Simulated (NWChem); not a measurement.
System meant: C2H2ClF; SMILES C=C(F)Cl

Here is an NWChem input.

```
start job
memory heap 200 mb stack 700 mb global 900 mb
geometry units angstroms noautosym nocenter noautoz
  C     -1.185274     1.151332     0.000000
  C     -0.059255     0.448966     0.000000
  F      1.135441     1.007256     0.000000
  Cl     0.030311    -1.266138     0.000000
  H     -2.151289     0.650832     0.000000
  H     -1.132243     2.240633     0.000000
end
basis spherical
  C library def2-svp
  F library def2-svp
  Cl library def2-svp
  H library def2-svp
end
dft
  xc xtpss03 ctpss03
  iterations 150
end
property
  shielding
end
task dft property
```

End of the output:

```
 Vector   23  Occ=0.000000D+00  E= 7.845866D-02
              MO Center= -1.7D+00,  8.1D-01, -4.0D-11, r^2= 3.9D+00
   Bfn.  Coefficient  Atom+Function         Bfn.  Coefficient  Atom+Function
  ----- ------------  ---------------      ----- ------------  ---------------
    62     -1.735717  5 H  s                  3      1.720882  1 C  s
    67     -0.741685  6 H  s                  7     -0.561589  1 C  px
    17     -0.535916  2 C  s                 31      0.344190  3 F  s
     2      0.288976  1 C  s                 21     -0.268426  2 C  px
    35     -0.197030  3 F  px                 4     -0.172770  1 C  px

 center of mass
 --------------
 x =   0.10367196 y =  -0.07138716 z =   0.00000000

 moments of inertia (a.u.)
 ------------------
         353.649520115111           0.396495461595           0.000000000000
           0.396495461595         168.345436821612           0.000000000000
           0.000000000000           0.000000000000         521.994956936723

     Multipole analysis of the density
     ---------------------------------

     L   x y z        total         alpha         beta         nuclear
     -   - - -        -----         -----         ----         -------
     0   0 0 0     -0.000000    -20.000000    -20.000000     40.000000

     1   1 0 0     -0.372089     -0.170502     -0.170502     -0.031086
     1   0 1 0      0.176613      0.055982      0.055982      0.064649
     1   0 0 1     -0.000000     -0.000000     -0.000000      0.000000

     2   2 0 0    -21.014746    -56.893690    -56.893690     92.772635
     2   1 1 0     -0.851104      4.295144      4.295144     -9.441393
     2   1 0 1     -0.000000     -0.000000     -0.000000      0.000000
     2   0 2 0    -20.479819   -101.285458   -101.285458    182.091097
     2   0 1 1      0.000000      0.000000      0.000000      0.000000
     2   0 0 2    -22.239409    -11.119704    -11.119704      0.000000

          -----------------------------------------
          Chemical Shielding Tensors (GIAO, in ppm)
          -----------------------------------------

 ------------------------------------------------------------------------
  xtpss03: d2 not coded                    0
 ------------------------------------------------------------------------
 ------------------------------------------------------------------------
  current input line :
    24: task dft property
 ------------------------------------------------------------------------
 ------------------------------------------------------------------------
 This error has not yet been assigned to a category
 ------------------------------------------------------------------------
 For more information see the NWChem manual at https://nwchemgit.github.io

0: xtpss03: d2 not coded:Received an Error in Communication
```

Problem. Find the fault in this run and fix the input.

Solution. The run crashed. Cause: this functional's second derivatives, which shieldings need, aren't coded here; the fix takes a hybrid GGA instead. This input runs:
```
start job
memory heap 200 mb stack 700 mb global 900 mb
geometry units angstroms noautosym nocenter noautoz
  C     -1.185274     1.151332     0.000000
  C     -0.059255     0.448966     0.000000
  F      1.135441     1.007256     0.000000
  Cl     0.030311    -1.266138     0.000000
  H     -2.151289     0.650832     0.000000
  H     -1.132243     2.240633     0.000000
end
basis spherical
  C library def2-svp
  F library def2-svp
  Cl library def2-svp
  H library def2-svp
end
dft
  xc pbe0
  iterations 150
end
property
  shielding
end
task dft property
```
It converges to -636.80483 Ha (PBE0/def2-SVP, GIAO).
